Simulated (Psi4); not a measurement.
**U-wB97M-V/def2-TZVPPD (density fitting, sweep point 5) run of BCl2O (SMILES [O]B(Cl)Cl)**

What is the vertical ionisation energy of BCl2O at U-wB97M-V/def2-TZVPPD (density fitting, sweep point 5)? 

Program for the calculation: Psi4 1.11.

**1. The molecule**

BCl2O: 4 atoms, total charge 0, spin state doublet. SMILES: `[O]B(Cl)Cl`. The coordinates come from a PBE0-D4/def2-TZVP relaxation.

Bond lengths: O1–B2 1.328 Å, B2–Cl3 1.744 Å, B2–Cl4 1.744 Å. Angles: O1–B2–Cl3 117.7°, O1–B2–Cl4 117.7°, Cl3–B2–Cl4 124.6°.

**2. The energy at U-wB97M-V/def2-TZVPPD (density fitting, sweep point 5)**

File job.py:

```python
import psi4

psi4.set_memory(1600000000)
psi4.set_num_threads(1)
psi4.core.set_output_file('run.log', False)

mol = psi4.geometry("""
0 2
O      0.159300    -1.173100    -0.780100
B      0.021500    -0.075700    -0.045700
Cl    -1.514200     0.187800     0.737800
Cl     1.388900     1.000900     0.067700
symmetry c1
""")

options = {'basis': 'def2-TZVPPD', 'reference': 'uks', 'puream': True, 'scf_type': 'df', 'dft_radial_points': 99, 'dft_spherical_points': 590, 'maxiter': 100}
psi4.set_options(options)

e_tot, wfn = psi4.energy('wb97m-v', return_wfn=True)
print(f'total energy {e_tot:.8f} hartree = {e_tot * 27.211386:.5f} eV')
for k, v in sorted(psi4.core.scalar_variables().items()):
    print(f'{k:45s} {v:18.10f}')
```

On the command line:

```
python job.py
```

run.log, shortened:

```text
[...]
  Running in c1 symmetry.
[...]
  Nuclear repulsion =  171.614520346409535
[...]
  Multiplicity = 2
[...]
  Nalpha       = 24
  Nbeta        = 23
[...]
    Number of basis functions: 179
[...]
   @DF-UKS iter   1: -1020.19728410903838   -2.09798e-01   4.52882e-03 ADIIS/DIIS
[...]
   @DF-UKS iter  12: -1020.53048328626664   -9.66518e-08   2.34100e-07 DIIS
[...]
   @S^2 Observed:                7.548923544E-01
[...]
    Orbital Energies [Eh]
    ---------------------
    Alpha Occupied:
       1A   -101.902443     2A   -101.902440     3A    -19.441539
       4A     -9.676316     5A     -9.676311     6A     -7.379333
       7A     -7.379332     8A     -7.373862     9A     -7.373861
      10A     -7.373542    11A     -7.373541    12A     -7.028549
      13A     -1.199456    14A     -1.001883    15A     -0.978957
      16A     -0.648846    17A     -0.617071    18A     -0.583401
      19A     -0.559053    20A     -0.498966    21A     -0.468157
      22A     -0.467331    23A     -0.452675    24A     -0.437935
    Alpha Virtual:
      25A      0.017419    26A      0.041012    27A      0.048357
[...]
  @DF-UKS Final Energy: -1020.53048328626664
   => Energetics <=
    Nuclear Repulsion Energy =            171.6145203464095346
    One-Electron Energy =               -1748.3886901677567494
    Two-Electron Energy =                 608.8637253600395525
    DFT Exchange-Correlation Energy =     -52.8139828460249134
    Empirical Dispersion Energy =           0.0000000000000000
    VV10 Nonlocal Energy =                  0.1939440210659266
    Total Energy =                      -1020.5304832862666444
[...]
 Multipole Moments:
 ------------------------------------------------------------------------------------
     Multipole            Electronic (a.u.)      Nuclear  (a.u.)        Total (a.u.)
 ------------------------------------------------------------------------------------
 L = 1.  Multiply by 2.5417464519 to convert [e a0] to [Debye]
 Dipole X            :         -0.0733815            0.0491758           -0.0242057
 Dipole Y            :          0.5843646           -0.3916392            0.1927254
 Dipole Z            :          0.3910507           -0.2620850            0.1289657
 Magnitude           :                                                    0.2331548
[...]
```

The script printed:

```text
total energy -1020.53048329 hartree = -27770.04891 eV
CURRENT ENERGY                                  -1020.5304832863
CURRENT REFERENCE ENERGY                        -1020.5304832863
DD SOLVATION ENERGY                                 0.0000000000
DFT FUNCTIONAL TOTAL ENERGY                     -1020.5304832863
DFT TOTAL ENERGY                                -1020.5304832863
DFT VV10 ENERGY                                     0.1939440211
DFT XC ENERGY                                     -52.8139828460
GRID ELECTRONS ALPHA                               23.9999999629
GRID ELECTRONS BETA                                22.9999999467
GRID ELECTRONS TOTAL                               46.9999999096
NUCLEAR REPULSION ENERGY                          171.6145203464
ONE-ELECTRON ENERGY                             -1748.3886901678
PCM POLARIZATION ENERGY                             0.0000000000
PE ENERGY                                           0.0000000000
SCF ITERATION ENERGY                            -1020.5304832863
SCF ITERATIONS                                     12.0000000000
SCF TOTAL ENERGY                                -1020.5304832863
TWO-ELECTRON ENERGY                               608.8637253600
XC GRID RADIAL POINTS                              99.0000000000
XC GRID SPHERICAL POINTS                          590.0000000000
XC GRID TOTAL POINTS                           226414.0000000000
```

It took 2.5 min on 1 thread of Intel Xeon Platinum 8488C (Sapphire Rapids), shared host; peak memory 1.3 GiB.

**3. The singlet cation**

File bcl2o.py:

```python
import psi4

psi4.set_memory('1600 MB')
psi4.set_num_threads(1)
psi4.core.set_output_file('psi4.out', False)

m = psi4.geometry("""
1 1
O      0.159300    -1.173100    -0.780100
B      0.021500    -0.075700    -0.045700
Cl    -1.514200     0.187800     0.737800
Cl     1.388900     1.000900     0.067700
units angstrom
symmetry c1
""")

psi4.set_options({
    'basis': 'def2-TZVPPD',
    'puream': True,
    'scf_type': 'df',
    'dft_radial_points': 99,
    'dft_spherical_points': 590,
})

energy_value = psi4.energy("wb97m-v", molecule=m)
print('E =', round(energy_value, 9))
for k, v in sorted(psi4.core.scalar_variables().items()):
    print(f'{k:45s} {v:18.10f}')
```

On the command line:

```
python bcl2o.py
```

psi4.out, shortened:

```text
[...]
  Running in c1 symmetry.
[...]
  Nuclear repulsion =  171.614520346409535
[...]
  Multiplicity = 1
[...]
  Nalpha       = 23
  Nbeta        = 23
[...]
    Number of basis functions: 179
[...]
   @DF-RKS iter   1: -1019.70542223907489    2.82064e-01   4.45535e-03 ADIIS/DIIS
[...]
   @DF-RKS iter  11: -1020.05007237591053   -1.75248e-07   2.93543e-07 DIIS
[...]
    Orbital Energies [Eh]
    ---------------------
    Doubly Occupied:
       1A   -102.189383     2A   -102.189365     3A    -19.737187
       4A     -9.958857     5A     -9.958844     6A     -7.662133
       7A     -7.662120     8A     -7.657614     9A     -7.657602
      10A     -7.654582    11A     -7.654569    12A     -7.287386
      13A     -1.443110    14A     -1.258977    15A     -1.237523
      16A     -0.897962    17A     -0.834718    18A     -0.828460
      19A     -0.807226    20A     -0.716959    21A     -0.702605
      22A     -0.701030    23A     -0.700207
[...]
  @DF-RKS Final Energy: -1020.05007237591053
   => Energetics <=
    Nuclear Repulsion Energy =            171.6145203464095346
    One-Electron Energy =               -1735.6211897623566074
    Two-Electron Energy =                 596.3471604067229919
    DFT Exchange-Correlation Energy =     -52.5817975328012324
    Empirical Dispersion Energy =           0.0000000000000000
    VV10 Nonlocal Energy =                  0.1912341661148090
    Total Energy =                      -1020.0500723759105313
[...]
 Multipole Moments:
 ------------------------------------------------------------------------------------
     Multipole            Electronic (a.u.)      Nuclear  (a.u.)        Total (a.u.)
 ------------------------------------------------------------------------------------
 L = 1.  Multiply by 2.5417464519 to convert [e a0] to [Debye]
 Dipole X            :         -0.0777689            0.0491758           -0.0285930
 Dipole Y            :          0.6180211           -0.3916392            0.2263819
 Dipole Z            :          0.4136384           -0.2620850            0.1515534
 Magnitude           :                                                    0.2739248
[...]
```

The script printed:

```text
E = -1020.050072376
CURRENT ENERGY                                  -1020.0500723759
CURRENT REFERENCE ENERGY                        -1020.0500723759
DD SOLVATION ENERGY                                 0.0000000000
DFT FUNCTIONAL TOTAL ENERGY                     -1020.0500723759
DFT TOTAL ENERGY                                -1020.0500723759
DFT VV10 ENERGY                                     0.1912341661
DFT XC ENERGY                                     -52.5817975328
GRID ELECTRONS ALPHA                               22.9999999586
GRID ELECTRONS BETA                                22.9999999586
GRID ELECTRONS TOTAL                               45.9999999172
NUCLEAR REPULSION ENERGY                          171.6145203464
ONE-ELECTRON ENERGY                             -1735.6211897624
PCM POLARIZATION ENERGY                             0.0000000000
PE ENERGY                                           0.0000000000
SCF ITERATION ENERGY                            -1020.0500723759
SCF ITERATIONS                                     11.0000000000
SCF TOTAL ENERGY                                -1020.0500723759
TWO-ELECTRON ENERGY                               596.3471604067
XC GRID RADIAL POINTS                              99.0000000000
XC GRID SPHERICAL POINTS                          590.0000000000
XC GRID TOTAL POINTS                           226414.0000000000
```

Wall time 1.7 min (1 thread of Intel Xeon Platinum 8488C (Sapphire Rapids), shared host); peak memory 1.3 GiB.

**4. Summary of results**

Level: U-wB97M-V/def2-TZVPPD (density fitting, sweep point 5).

```
                                          quantity           value
                       doublet BCl2O: total energy  -1020.53048 Eh
                      doublet BCl2O: dipole moment          0.59 D
 doublet BCl2O: HOMO energy (highest over α and β)       -11.92 eV
  doublet BCl2O: LUMO energy (lowest over α and β)        -3.32 eV
                               doublet BCl2O: ⟨S²⟩           0.755
                      singlet cation: total energy  -1020.05007 Eh
                       singlet cation: HOMO energy       -19.05 eV
                       singlet cation: LUMO energy       -12.73 eV
                     singlet cation: HOMO–LUMO gap         6.32 eV
vertical ionisation energy (to the singlet cation)       13.073 eV
```

**Reading.** Removing an electron at fixed nuclei costs 13.07 eV (1261 kJ/mol). Only the singlet of the ionised species was computed; a triplet could lie lower.
